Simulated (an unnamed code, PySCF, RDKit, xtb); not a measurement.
# Si2NH5F2: a search for the lowest isomer

Task: start from the formula Si2NH5F2, draw up candidate structures, narrow them down in stages, and characterise the one that lies lowest at 298.15 K.

Plan: many cheap relaxations first (GFN2-xTB), then density-functional screening, relaxation at B3LYP-D3(BJ)/def2-SVP, vibrations and a final energy. The numbers are computed, not measured.

7 further runs of the same task are left out: 7 set aside as unsound or not needed.

**1. Candidates**

A program enumerates the bonding patterns with one Lewis structure each (two rings at most, one unusual centre or charged pair), with their diastereomers. O–O, O–halogen and N–halogen bonds and N–N–N chains are not drawn. That gives 12 candidates.

```
label                    SMILES     spin
 c137      F[SiH-][NH2+][SiH2]F  singlet
 c272     F[Si-](F)[NH2+][SiH3]  singlet
 c288          F[SiH](F)N[SiH3]  singlet
 c306  [NH3+][Si-](F)(F)=[SiH2]  singlet
 c347           F[SiH2]N[SiH2]F  singlet
 c377   [NH3+][Si@H-](F)=[SiH]F  singlet
 c430     [NH3+][SiH-][SiH](F)F  singlet
 c440    F[SiH](F)[NH2+][SiH2-]  singlet
 c532         N[Si](F)(F)[SiH3]  singlet
 c684         N[Si@H](F)[SiH2]F  singlet
 c831     [NH3+][Si-](F)[SiH2]F  singlet
 c876          N[SiH2][SiH](F)F  singlet
```

Candidates are built by distance geometry, with a force field where one applies, in up to four conformers (letters a to d). 3 starts with atoms placed at random are added, to find patterns that the rules miss.

**2. Cheap relaxation of all starts**

All 32 starts are relaxed the same way. One of them, c430a (enumerated, embedded by distance geometry and MMFF94), in full:

The input, start.xyz:

```xyz
10
c430a
F      1.764571    -0.489407     0.227076
F      1.737589     0.878187    -1.962555
N     -1.309095     1.861991    -0.146949
Si    -1.168344     0.248186    -0.868790
Si     1.086581    -0.396189    -1.231065
H     -2.338139     2.069692    -0.065107
H     -0.888437     2.528123    -0.793564
H     -0.854742     1.925308     0.731650
H     -1.924259     0.349650    -2.115436
H      1.253709    -1.605640    -2.043623
```

On the command line:

```console
$ xtb start.xyz --gfn 2 --opt
```

Log, cut to the lines that bear on the results:

```text
* xtb version 6.7.1
[...]
          :  # basis functions                  37          :
[...]
          :  # electrons                        32          :
[...]
          :  Hamiltonian                  GFN2-xTB          :
[...]
          :  net charge                          0          :
          :  unpaired electrons                  0          :
[...]
   *** convergence criteria satisfied after 12 iterations ***
[...]
   *** GEOMETRY OPTIMIZATION CONVERGED AFTER 70 ITERATIONS ***
[...]
   *** convergence criteria satisfied after 3 iterations ***
[...]
         ::                     SUMMARY                     ::
         :::::::::::::::::::::::::::::::::::::::::::::::::::::
         :: total energy             -18.463695797868 Eh    ::
         :: gradient norm              0.000304940200 Eh/a0 ::
         :: HOMO-LUMO gap              2.716388932502 eV    ::
         ::.................................................::
         :: SCC energy               -18.564439962929 Eh    ::
         :: -> isotropic ES            0.061391504094 Eh    ::
         :: -> anisotropic ES         -0.006061599060 Eh    ::
         :: -> anisotropic XC         -0.015512115114 Eh    ::
         :: -> dispersion             -0.006372121688 Eh    ::
         :: repulsion energy           0.100744165061 Eh    ::
         :: add. restraining           0.000000000000 Eh    ::
         :: total charge              -0.000000000000 e     ::
         :::::::::::::::::::::::::::::::::::::::::::::::::::::
[...]
        16        2.0000           -0.3136167              -8.5339 (HOMO)
        17                         -0.2137913              -5.8176 (LUMO)
[...]
          | TOTAL ENERGY              -18.463695797868 Eh   |
          | GRADIENT NORM               0.000304940200 Eh/α |
          | HOMO-LUMO GAP               2.716388932502 eV   |
           -------------------------------------------------
[...]
```

**3. The minima found**

31 of the 32 relaxations converged; 2 ended on a minimum already found. 29 distinct structures remain, the lowest 22 here:

```
label   start                  SMILES after     spin  energy (kcal/mol)           note
c347a   drawn               F[SiH2]N[SiH2]F  singlet                0.0               
c347b   drawn               F[SiH2]N[SiH2]F  singlet                0.5               
c347c   drawn               F[SiH2]N[SiH2]F  singlet                0.8               
c347d   drawn               F[SiH2]N[SiH2]F  singlet                1.9               
c288a   drawn              F[SiH](F)N[SiH3]  singlet                4.3               
c288b   drawn              F[SiH](F)N[SiH3]  singlet                4.8               
c684c   drawn             N[Si@H](F)[SiH2]F  singlet               28.4               
 c496  random             N[Si@H](F)[SiH2]F  singlet               28.5               
c684d   drawn             N[Si@H](F)[SiH2]F  singlet               28.6               
c684b   drawn             N[Si@H](F)[SiH2]F  singlet               29.5               
c876a   drawn              N[SiH2][SiH](F)F  singlet               29.9               
c876c   drawn              N[SiH2][SiH](F)F  singlet               31.4               
c876b   drawn              N[SiH2][SiH](F)F  singlet               31.9               
c532a   drawn             N[Si](F)(F)[SiH3]  singlet               34.8               
c272a   drawn   [F][Si]1([F])[NH2][SiH3]1 ‡  singlet               53.2               
c137b   drawn    [F][SiH]1[NH2][SiH2]1[F] ‡  singlet               53.5               
c137a   drawn    [F][SiH]1[NH2][SiH2]1[F] ‡  singlet               54.9               
c272b   drawn      [F][Si][F].[NH2][SiH3] ‡  singlet               57.2  loosely bound
c440a   drawn  [F][SiH]1([F])[NH2][SiH2]1 ‡  singlet               61.2               
c137c   drawn     [F][SiH].[NH2][SiH2][F] ‡  singlet               62.0     fell apart
c137d   drawn     [F][SiH].[NH2][SiH2][F] ‡  singlet               62.0     fell apart
c440c   drawn   [NH2][SiH]([F])[F].[SiH2] ‡  singlet               71.6     fell apart
```

‡ marks the bonded skeleton alone, with all bonds drawn single: no Lewis structure was assigned that passes a check against the bond lengths.

**4. Second filter: single points**

A choice of the minima (the low ones first, few conformers of a pattern, up to a cap) and the lowest that fell apart get a single point at r2SCAN-D4/def2-SVP on the tight-binding geometry, and one at HF/STO-3G for comparison. The lowest singlets are also tried as triplets at the same geometry (label ending in t). Within 40 kcal/mol but not screened, among others: c347c, c347d, c684d, c684b, c876b. The first, c347a:

The input, input.yaml:

```yaml
crystal:
  periodic: [false, false, false]
  atoms:
    - {symbol: F, position_ang: [-1.278857, -0.853616, -0.215955]}
    - {symbol: F, position_ang: [1.886908, 0.249524, -3.649518]}
    - {symbol: N, position_ang: [0.083008, 0.745078, -1.823262]}
    - {symbol: Si, position_ang: [-1.012587, 0.704789, -0.495747]}
    - {symbol: Si, position_ang: [1.151126, -0.478125, -2.414290]}
    - {symbol: H, position_ang: [-0.433274, 1.204569, 0.742488]}
    - {symbol: H, position_ang: [-2.287003, 1.289060, -0.880531]}
    - {symbol: H, position_ang: [0.177629, 1.639115, -2.277778]}
    - {symbol: H, position_ang: [2.206042, -0.800750, -1.466066]}
    - {symbol: H, position_ang: [0.426486, -1.602413, -2.977632]}
basis:
  gaussian:
    orbitals: def2-SVP
hamiltonian:
  xc: r2scan
  dispersion: d4
scf:
  lower_state_search: off
output: {orbitals: {seedname: orbitals}}
```

On the command line:

```console
$ dft run input.yaml --threads 2 --pin off --max-ram 4350MiB --events-out events.jsonl --progress --plain --runs-dir runs
```

Log, cut to the lines that bear on the results:

```text
Warning: RAYON_NUM_THREADS=2 ignored (pool sized by the plan → 2); use --threads N
Functional definition: r2SCAN
  name "r2SCAN"
[...]
1150 factors; their error is unknown
[...]
mean field -22749.66587960 eV, -836.0348007980 hartree, gradient 2.0e-6 eV, S^2 0.000000; 0 other end points of the search recorded, 0 dependent functions left out
reference -22749.66588982 eV, -836.0348011734 hartree; 29, 29 occupied and 74, 74 virtual orbitals, 1150 factors
Total energy: -22749.71739240 eV, -836.0366938583 hartree
Checks for a lower state left out: stability, starts, cluster_reference, orbital_swaps, neighbouring_geometries, increment
```

It took 0.9 s on 2 threads of Intel Xeon 6975P-C (Granite Rapids), shared host.

Relative energies in kcal/mol, each column from its lowest structure that stays in one piece:

```
 label                     SMILES     spin  GFN2-xTB  HF/STO-3G  r2SCAN-D4/def2-SVP
 c288b           F[SiH](F)N[SiH3]  singlet       4.8        0.0                 0.0
 c288a           F[SiH](F)N[SiH3]  singlet       4.3        0.8                 0.4
 c347a            F[SiH2]N[SiH2]F  singlet       0.0        6.8                 6.6
 c347b            F[SiH2]N[SiH2]F  singlet       0.5        7.2                 8.1
 c532a          N[Si](F)(F)[SiH3]  singlet      34.8       10.4                13.0
 c876a           N[SiH2][SiH](F)F  singlet      29.9       23.0                26.0
 c876c           N[SiH2][SiH](F)F  singlet      31.4       23.2                26.4
  c496          N[Si@H](F)[SiH2]F  singlet      28.5       24.4                28.5
 c684c          N[Si@H](F)[SiH2]F  singlet      28.4       24.8                29.2
 c137c  [F][SiH].[NH2][SiH2][F] ‡  singlet      62.0       55.0                50.9
c288bt           F[SiH](F)N[SiH3]  triplet         –          –               148.0
c347at            F[SiH2]N[SiH2]F  triplet         –          –               150.5
```

‡ marks the bonded skeleton alone, with all bonds drawn single: no Lewis structure was assigned that passes a check against the bond lengths.

Measured from c288b, GFN2-xTB misplaces c532a by 17 kcal/mol against r2SCAN-D4/def2-SVP, so minima dropped on its energies alone could hide the lowest isomer.

(Continued in part 2 of 4.)
